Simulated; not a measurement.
# CASSCF(10,9)/cc-pV(D+d)Z (accuracy low) run of GaGeH5 (SMILES [GaH2][GeH3])

What is the vertical singlet–triplet gap of GaGeH5 at CASSCF(10,9)/cc-pV(D+d)Z (accuracy low)? 

Program for the calculation: unnamed code.

2 further runs of the same task are left out: 2 set aside as unsound or not needed.

## (1) The molecule

GaGeH5: 7 atoms, total charge 0, spin state singlet. SMILES: `[GaH2][GeH3]`. The shape is that of a PBE0-D4/def2-TZVP optimisation.

Bond lengths: Ga1–Ge2 2.444 Å, Ga1–H3 1.572 Å, Ga1–H4 1.572 Å, Ge2–H5 1.540 Å, Ge2–H6 1.543 Å, Ge2–H7 1.540 Å. Angles: Ga1–Ge2–H5 113.0°, Ga1–Ge2–H6 109.4°, Ga1–Ge2–H7 112.6°, Ge2–Ga1–H3 120.3°, Ge2–Ga1–H4 120.7°, H5–Ge2–H6 106.9°, H5–Ge2–H7 107.8°, H6–Ge2–H7 106.8°, H3–Ga1–H4 119.0°.

## (2) The energy at CASSCF(10,9)/cc-pV(D+d)Z (accuracy low)

molecule.yaml

```yaml
crystal:
  periodic: [false, false, false]
  atoms:
    - {symbol: Ga, position_ang: [-0.366500, -1.359600, 0.111400]}
    - {symbol: Ge, position_ang: [0.277800, 0.987900, -0.107400]}
    - {symbol: H, position_ang: [0.529900, -2.354300, 0.935000]}
    - {symbol: H, position_ang: [-1.693000, -1.891700, -0.542800]}
    - {symbol: H, position_ang: [-0.307500, 1.657300, -1.364600]}
    - {symbol: H, position_ang: [-0.246100, 1.779800, 1.109100]}
    - {symbol: H, position_ang: [1.805500, 1.180600, -0.140600]}
basis:
  gaussian:
    orbitals: cc-pV_D+d_Z.json
hamiltonian:
  pseudopotentials:
    relativity: none
correlation:
  active_space:
    window: {electrons: 10, orbitals: 9}
accuracy: low
output:
  orbitals: {seedname: orbitals}
```

The basis set cc-pV(D+d)Z is read from a file made from the Basis Set Exchange's data (not shown).

Launch:

```console
dft run molecule.yaml --threads 1 --pin off --max-ram 2610MiB --events-out events.jsonl --progress --plain --runs-dir runs
```

The log of the run:

```text
Warning: RAYON_NUM_THREADS=1 ignored (pool sized by the plan → 1); use --threads N
Functional definition: HF
  name "HF"
  exchange = exact_x
  correlation = 0
860 factors; integrals over basis functions are off by at most 1.0e-3 eV
mean field evaluation 1: about -108883.8705 eV, gradient 1.1e1 eV
mean field evaluation 2: about -108883.8763 eV, gradient 1.1e1 eV
mean field evaluation 4: about -108884.6678 eV, gradient 7.5e-1 eV
mean field evaluation 8: about -108884.6706 eV, gradient 4.2e-6 eV
mean field -108884.67059706 eV, -4001.4378397615 hartree, gradient 1.2e-6 eV, S^2 0.000000; 0 other end points of the search recorded, 0 dependent functions left out
reference -108884.67059706 eV, -4001.4378397615 hartree; 34, 34 occupied and 45, 45 virtual orbitals, 860 factors
state -108886.27031452 eV, -4001.4966282938 hartree
Total energy: -108886.27031452 eV, -4001.4966282938 hartree
```

It took 33 s on 1 thread of Arm Neoverse N1, shared host; peak memory 0.23 GiB.

## (3) The triplet

molecule.yaml, as its differences from that of step 2:

```diff
@@ -13,2 +13,5 @@
     orbitals: cc-pV_D+d_Z.json
+magnetization:
+  spin_polarized: false
+  initial_magnetization: 2
 hamiltonian:
```

The basis set cc-pV(D+d)Z is read from a file made from the Basis Set Exchange's data (not shown).

Launch:

```console
dft run molecule.yaml --threads 1 --pin off --max-ram 2610MiB --events-out events.jsonl --progress --plain --runs-dir runs
```

The log of the run:

```text
Warning: RAYON_NUM_THREADS=1 ignored (pool sized by the plan → 1); use --threads N
[... 4 set-up lines as earlier in the session ...]
860 factors; integrals over basis functions are off by at most 1.0e-3 eV
mean field evaluation 1: about -108879.7014 eV, gradient 1.2e1 eV
mean field evaluation 2: about -108879.7089 eV, gradient 1.3e1 eV
mean field evaluation 4: about -108880.9005 eV, gradient 1.7e0 eV
mean field evaluation 8: about -108880.9307 eV, gradient 3.5e-4 eV
mean field evaluation 16: about -108878.7191 eV, gradient 1.3e1 eV
mean field -108880.93065710 eV, -4001.3003995031 hartree, gradient 2.6e-6 eV, S^2 2.000000; 1 other end points of the search recorded, 0 dependent functions left out
reference -108880.93065710 eV, -4001.3003995031 hartree; 35, 33 occupied and 44, 46 virtual orbitals, 860 factors
state -108882.31172928 eV, -4001.3511529693 hartree
1 active orbitals were swapped for others, from the solution at -108882.25358657 eV, -4001.3490162641 hartree to that at -108882.31164722 eV, -4001.3511499539 hartree; typed "places" are swapped only where nearly empty or full, and so, without "given_window_search", are "orbital_numbers", "shells" and a window whose orbitals a file names under [Active]
the orbitals are reached from a further start. From the first start the search ends at -108882.31164722 eV, -4001.3511499539 hartree
Total energy: -108882.31172928 eV, -4001.3511529693 hartree
```

It took 55 s on 1 thread of Arm Neoverse N1, shared host; peak memory 0.27 GiB.

## (4) Summary of results

At CASSCF(10,9)/cc-pV(D+d)Z (accuracy low):

```
                                        quantity           value
                           singlet: total energy  -4001.49663 Eh
                           triplet: total energy  -4001.35115 Eh
vertical energy of the triplet above the singlet        3.959 eV
```

What this shows: At this shape the triplet lies 3.96 eV (91 kcal/mol) above the singlet. The accuracy setting (singlet) is loose, so the last digits carry no meaning. The accuracy setting (triplet) is loose, so the last digits carry no meaning.
